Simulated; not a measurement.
This script drives the program's Python interface.

Script `c2h7bosi.py`:
```python
"""Vertical spin-state energies of C2H7BOSi."""

import warnings

import dft as az

GEOMETRY = """
B    -0.75810    1.82030   -0.05340
Si   -0.21780    0.01810    0.01810
C     0.93250   -0.47950    1.36160
C    -0.48180   -1.14020   -1.36330
O     0.55160   -0.36940   -1.54140
H    -1.42560    2.34280    0.82690
H    -0.51940    2.52830   -1.00480
H     0.61000   -0.11860    2.34660
H     1.07150   -1.56860    1.42910
H     1.95940   -0.01800    1.21560
H    -1.38160   -0.86710   -2.03490
H    -0.26380   -2.20350   -1.16610
"""

warnings.simplefilter("ignore", az.DeckWarning)

geometry = az.Crystal.molecule()
for line in GEOMETRY.strip().splitlines():
    symbol, *xyz = line.split()
    geometry = geometry.atom(symbol, [float(v) for v in xyz])

calculation = (
    geometry.calculation()
    .basis(gaussian="def2-SVPD")
    .functional("r2scan0")
)
found = {}
for unpaired in [0, 2]:
    r = calculation.spin("collinear", total=unpaired).run().report
    s = unpaired / 2
    found[unpaired] = r["free_energy_ev"]
    print(f"2S+1 = {unpaired + 1}: E = {found[unpaired]:.5f} eV, <S^2> = {abs(r['mean_field']['state']['spin_squared']):.3f} (pure state {s * (s + 1):.2f})")
lowest = min(found, key=found.get)
for unpaired, e in found.items():
    print(f"multiplicity {unpaired + 1}: {(e - found[lowest]):.3f} eV above the lowest")
```

It is started by `python c2h7bosi.py`. How long does it take on 1 thread of Arm Neoverse V2, with other jobs on the host, and how much memory does it need?

It took about 71 s, with a peak of 0.58 GiB, for 2 runs of the engine.

```console
$ python c2h7bosi.py
2S+1 = 1: E = -12776.92356 eV, <S^2> = 0.000 (pure state 0.00)
2S+1 = 3: E = -12774.48895 eV, <S^2> = 2.011 (pure state 2.00)
multiplicity 1: 0.000 eV above the lowest
multiplicity 3: 2.435 eV above the lowest
```

In order: multiplicity 1 (+0.00 eV) and multiplicity 3 (+2.43 eV), all at the one geometry.

The settings weren't tested for convergence. The geometry is a force-field or estimated start, not a minimum of this method, and the basis set is short of its limit. All parts are taken at fixed geometry, without zero-point energy.
